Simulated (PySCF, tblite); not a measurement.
# C5H15N2O2+, an ion with solvent molecules: infrared bands, interaction energy, NMR shifts and core binding energies, part 3 of 4

tblite 0.8.0 and PySCF 2.14.0. Atoms count from 0, parts from 1.

### Step 5. Nuclear shieldings: PBE0/pcSseg-1

What the job is given:

```
{"job": {"kind": "nmr", "xc": "PBE0", "basis": "pcSseg-1"}, "charge": 1, "multiplicity": 1, "parts": [{"atoms": "0-7", "charge": 1, "multiplicity": 1}, {"atoms": "8-17", "charge": 0, "multiplicity": 1}, {"atoms": "18-23", "charge": 0, "multiplicity": 1}]}
N     -1.467357     0.336372     1.424776
C     -0.203536     0.416240     1.144124
N      0.571617    -0.633779     1.073794
H     -1.856484    -0.592004     1.595316
H     -2.063567     1.173004     1.472646
H      0.224075     1.396687     0.961362
H      0.145413    -1.549498     1.250134
H      1.552172    -0.564322     0.856716
C     -0.916007    -4.814843     1.780078
C     -1.802813    -3.618660     1.889088
C     -3.219205    -3.893037     2.272391
O     -1.395693    -2.486517     1.679446
H     -0.641445    -5.131227     2.786545
H     -1.439903    -5.643285     1.311253
H     -0.005248    -4.588403     1.230877
H     -3.727770    -2.985915     2.589841
H     -3.268219    -4.644407     3.055845
H     -3.739427    -4.295170     1.402709
C     -3.339320     3.202156     2.778401
O     -2.907990     2.677615     1.530350
H     -2.684075     2.784462     3.540242
H     -3.256515     4.289888     2.794070
H     -4.370975     2.912846     2.990774
H     -3.460679     3.047683     0.833395
```

Method: GIAO PBE0/pcSseg-1 NMR shielding, non-relativistic, gas phase.

The log of the run:

```text
coarse grid: 19032 points
cycle   1  E = -458.5225102581  dE =  1.164e+00  |g| = 9.097e-01  |ddm| = 3.952e+00
cycle   2  E = -458.2265671625  dE =  2.959e-01  |g| = 1.556e+00  |ddm| = 1.561e+00
cycle   3  E = -458.6649379945  dE = -4.384e-01  |g| = 2.421e-01  |ddm| = 1.216e+00
cycle   4  E = -458.6762912173  dE = -1.135e-02  |g| = 6.367e-02  |ddm| = 1.963e-01
cycle   5  E = -458.6769256033  dE = -6.344e-04  |g| = 2.011e-02  |ddm| = 4.270e-02
cycle   6  E = -458.6770042089  dE = -7.861e-05  |g| = 3.903e-03  |ddm| = 1.366e-02
cycle   7  E = -458.6770070287  dE = -2.820e-06  |g| = 9.226e-04  |ddm| = 3.029e-03
final grid: 181024 points
cycle   8  E = -458.7437605243  dE = -3.758e-05  |g| = 1.621e-02  |ddm| = 2.584e-02
cycle   9  E = -458.7436788345  dE =  8.169e-05  |g| = 2.671e-02  |ddm| = 2.483e-02
cycle  10  E = -458.7438084768  dE = -1.296e-04  |g| = 3.731e-03  |ddm| = 1.719e-02
cycle  11  E = -458.7438110788  dE = -2.602e-06  |g| = 4.146e-04  |ddm| = 2.463e-03
cycle  12  E = -458.7438111049  dE = -2.612e-08  |g| = 1.947e-04  |ddm| = 3.577e-04
cycle  13  E = -458.7438111119  dE = -7.012e-09  |g| = 2.203e-05  |ddm| = 1.355e-04
cycle  14  E = -458.7438111120  dE = -9.311e-11  |g| = 1.005e-05  |ddm| = 2.574e-05
converged SCF energy = -458.7438111120

GIAO shielding tensors (ppm)
atom      isotropic    diamagn.    paramagn.     s11        s22        s33       span
  0 N      126.482     328.714    -202.232     24.001    151.394    204.052    180.052
  1 C       25.139     253.045    -227.906    -60.693     -2.867    138.977    199.670
  2 N      141.195     327.108    -185.912     42.414    181.690    199.483    157.069
  3 H       22.572      35.173     -12.601     13.991     22.869     30.856     16.864
  4 H       20.642      31.037     -10.394     10.424     14.116     37.387     26.963
  5 H       24.259      32.138      -7.879     21.269     25.049     26.459      5.190
  6 H       21.707      34.249     -12.542     12.066     21.161     31.894     19.828
  7 H       25.744      33.827      -8.084     21.233     23.590     32.409     11.176
  8 C      152.255     253.946    -101.690    128.930    136.693    191.143     62.213
  9 C      -44.549     244.493    -289.042   -134.167   -106.555    107.074    241.241
 10 C      152.196     251.829     -99.634    128.721    136.827    191.040     62.319
 11 O     -241.008     416.887    -657.895   -656.334   -330.469    263.777    920.111
 12 H       28.980      26.574       2.406     26.357     27.537     33.047      6.690
 13 H       28.732      27.114       1.619     25.493     28.686     32.018      6.525
 14 H       29.558      34.289      -4.731     25.675     28.796     34.203      8.527
 15 H       29.493      30.663      -1.169     25.539     28.735     34.206      8.668
 16 H       28.743      23.627       5.116     25.558     28.674     31.998      6.440
 17 H       28.954      27.721       1.234     26.220     27.648     32.996      6.776
 18 C      132.124     234.203    -102.079    100.535    111.286    184.552     84.017
 19 O      330.532     401.416     -70.884    291.683    299.225    400.687    109.004
 20 H       27.943      27.171       0.772     24.420     26.474     32.935      8.515
 21 H       27.484      23.213       4.271     23.404     25.280     33.768     10.363
 22 H       27.678      23.387       4.292     23.664     25.514     33.857     10.193
 23 H       30.487      33.755      -3.268     20.288     27.253     43.920     23.632

== part 1 alone, relaxed ==
coarse grid: 6312 points
cycle   1  E = -150.1680480489  dE =  6.824e-01  |g| = 2.407e-01  |ddm| = 2.297e+00
cycle   2  E = -150.1668814867  dE =  1.167e-03  |g| = 2.739e-01  |ddm| = 2.908e-01
cycle   3  E = -150.1815567296  dE = -1.468e-02  |g| = 3.128e-02  |ddm| = 1.467e-01
cycle   4  E = -150.1817637351  dE = -2.070e-04  |g| = 3.524e-03  |ddm| = 2.103e-02
cycle   5  E = -150.1817665743  dE = -2.839e-06  |g| = 6.556e-04  |ddm| = 3.253e-03
final grid: 60056 points
cycle   6  E = -150.1925776824  dE = -1.724e-05  |g| = 7.325e-03  |ddm| = 1.383e-02
cycle   7  E = -150.1925757785  dE =  1.904e-06  |g| = 8.165e-03  |ddm| = 8.323e-03
cycle   8  E = -150.1925888633  dE = -1.308e-05  |g| = 6.591e-04  |ddm| = 4.231e-03
cycle   9  E = -150.1925889601  dE = -9.680e-08  |g| = 1.507e-04  |ddm| = 4.482e-04
cycle  10  E = -150.1925889646  dE = -4.554e-09  |g| = 1.815e-05  |ddm| = 8.344e-05
cycle  11  E = -150.1925889646  dE = -2.814e-11  |g| = 1.361e-05  |ddm| = 1.668e-05
converged SCF energy = -150.1925889646

GIAO shielding tensors (ppm)
atom      isotropic    diamagn.    paramagn.     s11        s22        s33       span
  0 N      139.897     320.982    -181.085     41.274    180.596    197.820    156.547
  1 C       25.158     247.972    -222.815    -58.418     -6.768    140.659    199.077
  2 N      139.920     320.975    -181.055     41.352    180.553    197.854    156.502
  3 H       25.419      30.063      -4.644     20.668     23.694     31.896     11.228
  4 H       24.931      27.920      -2.989     20.454     22.465     31.873     11.418
  5 H       23.952      27.021      -3.069     21.318     25.173     25.364      4.046
  6 H       25.425      30.068      -4.643     20.670     23.700     31.904     11.234
  7 H       24.932      27.922      -2.990     20.457     22.463     31.875     11.419

== part 2 alone, relaxed ==
coarse grid: 8064 points
cycle   1  E = -192.7472146973  dE =  4.258e-01  |g| = 7.795e-01  |ddm| = 2.610e+00
cycle   2  E = -192.4002113944  dE =  3.470e-01  |g| = 1.554e+00  |ddm| = 2.300e+00
cycle   3  E = -192.8647789603  dE = -4.646e-01  |g| = 1.588e-01  |ddm| = 1.783e+00
cycle   4  E = -192.8705052976  dE = -5.726e-03  |g| = 4.531e-02  |ddm| = 1.394e-01
cycle   5  E = -192.8709703244  dE = -4.650e-04  |g| = 5.898e-03  |ddm| = 3.413e-02
cycle   6  E = -192.8709763168  dE = -5.992e-06  |g| = 2.201e-03  |ddm| = 4.264e-03
final grid: 77064 points
cycle   7  E = -192.9060681951  dE =  4.658e-07  |g| = 1.373e-02  |ddm| = 1.760e-02
cycle   8  E = -192.9059687570  dE =  9.944e-05  |g| = 2.687e-02  |ddm| = 2.823e-02
cycle   9  E = -192.9061035083  dE = -1.348e-04  |g| = 1.808e-03  |ddm| = 1.989e-02
cycle  10  E = -192.9061041991  dE = -6.908e-07  |g| = 1.319e-04  |ddm| = 1.149e-03
cycle  11  E = -192.9061042033  dE = -4.124e-09  |g| = 3.124e-05  |ddm| = 2.060e-04
cycle  12  E = -192.9061042035  dE = -2.402e-10  |g| = 9.134e-06  |ddm| = 4.658e-05
converged SCF energy = -192.9061042035

GIAO shielding tensors (ppm)
atom      isotropic    diamagn.    paramagn.     s11        s22        s33       span
  0 C      151.021     252.666    -101.645    130.591    132.057    190.413     59.822
  1 C      -22.587     248.024    -270.611   -108.653    -61.456    102.348    211.000
  2 C      158.168     252.816     -94.648    141.753    143.500    189.250     47.497
  3 O     -350.624     399.967    -750.591   -950.903   -439.838    338.868   1289.771
  4 H       29.436      30.385      -0.949     26.825     29.185     32.298      5.473
  5 H       29.420      30.425      -1.005     26.812     29.234     32.215      5.403
  6 H       29.823      29.799       0.024     26.802     27.913     34.754      7.952
  7 H       29.727      29.637       0.090     26.848     27.979     34.354      7.506
  8 H       29.581      31.470      -1.889     26.402     30.306     32.036      5.635
  9 H       29.707      29.640       0.067     26.958     27.926     34.237      7.279

== part 3 alone, relaxed ==
coarse grid: 4656 points
cycle   1  E = -115.4926558668  dE =  7.729e-02  |g| = 5.775e-01  |ddm| = 1.847e+00
cycle   2  E = -115.4432757629  dE =  4.938e-02  |g| = 7.918e-01  |ddm| = 8.382e-01
cycle   3  E = -115.5526435139  dE = -1.094e-01  |g| = 4.170e-02  |ddm| = 5.009e-01
cycle   4  E = -115.5529266032  dE = -2.831e-04  |g| = 1.662e-02  |ddm| = 3.014e-02
cycle   5  E = -115.5529883112  dE = -6.171e-05  |g| = 3.727e-03  |ddm| = 1.239e-02
cycle   6  E = -115.5529912794  dE = -2.968e-06  |g| = 2.016e-04  |ddm| = 2.294e-03
final grid: 43904 points
cycle   7  E = -115.5748026346  dE = -1.024e-05  |g| = 7.266e-03  |ddm| = 1.037e-02
cycle   8  E = -115.5747958658  dE =  6.769e-06  |g| = 9.549e-03  |ddm| = 8.319e-03
cycle   9  E = -115.5748127408  dE = -1.688e-05  |g| = 6.550e-04  |ddm| = 4.763e-03
cycle  10  E = -115.5748128262  dE = -8.534e-08  |g| = 6.691e-05  |ddm| = 4.538e-04
cycle  11  E = -115.5748128271  dE = -9.508e-10  |g| = 8.784e-06  |ddm| = 5.101e-05
converged SCF energy = -115.5748128271

GIAO shielding tensors (ppm)
atom      isotropic    diamagn.    paramagn.     s11        s22        s33       span
  0 C      132.484     243.786    -111.302    103.450    111.691    182.312     78.862
  1 O      331.708     386.796     -55.088    284.678    310.222    400.225    115.547
  2 H       27.961      28.688      -0.727     24.811     25.915     33.158      8.347
  3 H       27.907      29.280      -1.373     23.982     26.109     33.630      9.649
  4 H       27.906      29.278      -1.372     23.981     26.106     33.631      9.650
  5 H       32.035      31.551       0.484     22.714     29.244     44.148     21.435
```

Wall time 93 s (1 thread of Arm Neoverse N1, shared host); peak memory 1.1 GiB.

The references, computed at this level on geometries of the same kind, shield at (ppm): ¹H TMS 31.72, ¹³C TMS 186.9, ¹⁵N NH3 267.7, ¹⁷O H2O 336.1. Their shielding less the atom's gives the shift. The references are single molecules in the gas phase, so shifts against H2O, NH3, PH3, H3PO4 or CFCl3 are not on the usual liquid scales and can be off by tens of ppm.

```csv
atoms,environment,σ (ppm),δ (ppm)
C9,"carbon bonded to 2 C, O",-44.5,231.5
C1,"carbon bonded to 2 N, H",25.1,161.8
C18,"carbon bonded to O, 3 H",132.1,54.8
C10,"carbon bonded to C, 3 H",152.2,34.7
C8,"carbon bonded to C, 3 H",152.3,34.7
H4,hydrogen on a nitrogen bonded to C,20.64,11.07
H6,hydrogen on a nitrogen bonded to C,21.71,10.01
H3,hydrogen on a nitrogen bonded to C,22.57,9.15
H5,hydrogen on a carbon bonded to 2 N,24.26,7.46
H7,hydrogen on a nitrogen bonded to C,25.74,5.97
H21,hydrogen on a carbon bonded to O,27.48,4.23
H22,hydrogen on a carbon bonded to O,27.68,4.04
H20,hydrogen on a carbon bonded to O,27.94,3.77
H13,hydrogen on a carbon bonded to C,28.73,2.98
H16,hydrogen on a carbon bonded to C,28.74,2.97
H17,hydrogen on a carbon bonded to C,28.95,2.76
H12,hydrogen on a carbon bonded to C,28.98,2.74
H15,hydrogen on a carbon bonded to C,29.49,2.22
H14,hydrogen on a carbon bonded to C,29.56,2.16
H23,hydrogen on an oxygen bonded to C,30.49,1.23
N0,"nitrogen bonded to C, 2 H",126.5,141.2
N2,"nitrogen bonded to C, 2 H",141.2,126.5
O11,oxygen bonded to C,-241.0,577.1
O19,"oxygen bonded to C, H",330.5,5.5
```

Charges from the same density, by scheme (e):

```csv
atoms,Mulliken,IAO,Hirshfeld,ESP fit
N0,-0.33,-0.41,-0.11,-0.51
C1,0.33,0.21,0.18,0.40
N2,-0.33,-0.42,-0.11,-0.70
C8,-0.27,-0.48,-0.11,-0.62
C9,0.18,0.44,0.21,0.77
C10,-0.27,-0.48,-0.11,-0.63
O11,-0.50,-0.46,-0.18,-0.55
C18,-0.05,-0.21,-0.03,0.10
O19,-0.52,-0.54,-0.18,-0.61
```

Mayer bond orders: N0–C1 1.53, C1–N2 1.45, C8–C9 1.04, C9–C10 1.04, C9–O11 1.77, C18–O19 0.89.

### Step 6. Core-electron binding energies: SCAN, X2C

Same as in step 5 but for these lines:

```diff
@@ -1,2 +1,2 @@
-{"job": {"kind": "nmr", "xc": "PBE0", "basis": "pcSseg-1"}, "charge": 1, "multiplicity": 1, "parts": [{"atoms": "0-7", "charge": 1, "multiplicity": 1}, {"atoms": "8-17", "charge": 0, "multiplicity": 1}, {"atoms": "18-23", "charge": 0, "multiplicity": 1}]}
+{"job": {"kind": "xps", "holes": 2}, "charge": 1, "multiplicity": 1, "parts": [{"atoms": "0-7", "charge": 1, "multiplicity": 1}, {"atoms": "8-17", "charge": 0, "multiplicity": 1}, {"atoms": "18-23", "charge": 0, "multiplicity": 1}]}
 N     -1.467357     0.336372     1.424776
```

Level: delta-SCF UKS SCAN, pcX-2 on the ionised atom, pcseg-1 elsewhere, spin-free X2C.

The log of the run:

```text
ground state, core basis on atom 0 (N), 232 functions
  cycle   1  E = -459.11291540  |g| = 8.98e-01
  cycle   2  E = -458.68670221  |g| = 1.69e+00
  cycle   3  E = -459.24142798  |g| = 3.80e-01
  cycle   4  E = -459.27270074  |g| = 7.04e-02
  cycle   5  E = -459.27333421  |g| = 4.15e-02
  cycle   6  E = -459.27367530  |g| = 6.52e-03
  cycle   7  E = -459.27368183  |g| = 3.11e-03
  cycle   8  E = -459.27368528  |g| = 1.53e-03
  cycle   9  E = -459.27368424  |g| = 4.31e-04
  E(ground) = -459.29880189 Eh
hole in N 1s of atom 0
  cycle   1  E = -443.50612212  |g| = 1.86e+00
  cycle   2  E = -442.28293859  |g| = 2.35e+00
  cycle   3  E = -444.00334488  |g| = 6.66e-01
  cycle   4  E = -444.06851818  |g| = 5.47e-01
  cycle   5  E = -444.19940104  |g| = 1.37e-01
  cycle   6  E = -444.20678266  |g| = 5.27e-02
  cycle   7  E = -444.20775285  |g| = 2.06e-02
  cycle   8  E = -444.20789324  |g| = 8.85e-03
  cycle   9  E = -444.20792386  |g| = 3.69e-03
  cycle  10  E = -444.20793013  |g| = 9.42e-04
  cycle  11  E = -444.20792928  |g| = 5.26e-04
  cycle  12  E = -444.20793036  |g| = 2.26e-04
  E(ion) = -444.23171444 Eh   <S^2> = 0.7645   hole on atom = 1.000   binding energy = 409.996 eV
ground state, core basis on atom 19 (O), 232 functions
  cycle   1  E = -459.28939126  |g| = 9.31e-02
  cycle   2  E = -459.28922932  |g| = 3.93e-02
  cycle   3  E = -459.28906858  |g| = 5.00e-02
  cycle   4  E = -459.28949272  |g| = 4.97e-03
  cycle   5  E = -459.28949488  |g| = 1.45e-03
  cycle   6  E = -459.28949645  |g| = 3.04e-04
  E(ground) = -459.31427131 Eh
hole in O 1s of atom 19
  cycle   1  E = -438.54581299  |g| = 2.22e+00
  cycle   2  E = -436.27726635  |g| = 2.58e+00
  cycle   3  E = -438.86138726  |g| = 1.03e+00
  cycle   4  E = -439.21385251  |g| = 5.73e-01
  cycle   5  E = -439.30774790  |g| = 2.99e-01
  cycle   6  E = -439.34261323  |g| = 7.73e-02
  cycle   7  E = -439.34560417  |g| = 1.96e-02
  cycle   8  E = -439.34569510  |g| = 1.34e-02
  cycle   9  E = -439.34577824  |g| = 3.42e-03
  cycle  10  E = -439.34578307  |g| = 1.03e-03
  cycle  11  E = -439.34578431  |g| = 2.50e-04
  E(ion) = -439.37178883 Eh   <S^2> = 0.7621   hole on atom = 1.000   binding energy = 542.663 eV

== part 1 alone, relaxed ==
ground state, core basis on atom 0 (N), 98 functions
  cycle   1  E = -150.36929033  |g| = 2.74e-01
  cycle   2  E = -150.35755602  |g| = 3.51e-01
  cycle   3  E = -150.38255389  |g| = 5.10e-02
  cycle   4  E = -150.38302876  |g| = 2.30e-02
  cycle   5  E = -150.38314112  |g| = 9.22e-03
  cycle   6  E = -150.38315983  |g| = 2.07e-03
  cycle   7  E = -150.38316211  |g| = 4.11e-04
  E(ground) = -150.39020227 Eh
hole in N 1s of atom 0
  cycle   1  E = -134.52330620  |g| = 1.86e+00
  cycle   2  E = -133.94562003  |g| = 2.01e+00
  cycle   3  E = -135.06498964  |g| = 5.69e-01
  cycle   4  E = -135.09551065  |g| = 4.77e-01
  cycle   5  E = -135.20394016  |g| = 5.44e-02
  cycle   6  E = -135.20525195  |g| = 2.05e-02
  cycle   7  E = -135.20546190  |g| = 3.82e-03
  cycle   8  E = -135.20547063  |g| = 1.13e-03
  cycle   9  E = -135.20547161  |g| = 4.56e-04
  E(ion) = -135.21154808 Eh   <S^2> = 0.7640   hole on atom = 1.000   binding energy = 413.032 eV

== part 3 alone, relaxed ==
ground state, core basis on atom 1 (O), 79 functions
  cycle   1  E = -115.67406942  |g| = 7.00e-01
  cycle   2  E = -115.49833653  |g| = 1.22e+00
  cycle   3  E = -115.75934868  |g| = 8.25e-02
  cycle   4  E = -115.76031659  |g| = 3.52e-02
  cycle   5  E = -115.76061040  |g| = 9.57e-03
  cycle   6  E = -115.76062649  |g| = 1.51e-03
  cycle   7  E = -115.76062698  |g| = 1.10e-04
  E(ground) = -115.76206656 Eh
hole in O 1s of atom 1
  cycle   1  E = -95.16393784  |g| = 2.21e+00
  cycle   2  E = -94.86270487  |g| = 2.11e+00
  cycle   3  E = -95.92268732  |g| = 3.49e-01
  cycle   4  E = -95.95163858  |g| = 5.31e-02
  cycle   5  E = -95.95247733  |g| = 2.70e-02
  cycle   6  E = -95.95280939  |g| = 5.95e-03
  cycle   7  E = -95.95282558  |g| = 1.25e-03
  cycle   8  E = -95.95282621  |g| = 3.37e-04
  E(ion) = -95.95504701 Eh   <S^2> = 0.7618   hole on atom = 1.000   binding energy = 538.976 eV
```

It took 98 s on 1 thread of Arm Neoverse N1, shared host; peak memory 0.51 GiB.

The holes in one table. −ε is the ground-state orbital energy:

```csv
hole,stands for,environment,ΔSCF (eV),−ε (eV),⟨S²⟩
N1s on N0,N0,"nitrogen bonded to C, 2 H",410.00,390.9,0.764
O1s on O19,O19,"oxygen bonded to C, H",542.66,520.5,0.762
```

[end of part 3 of 4]
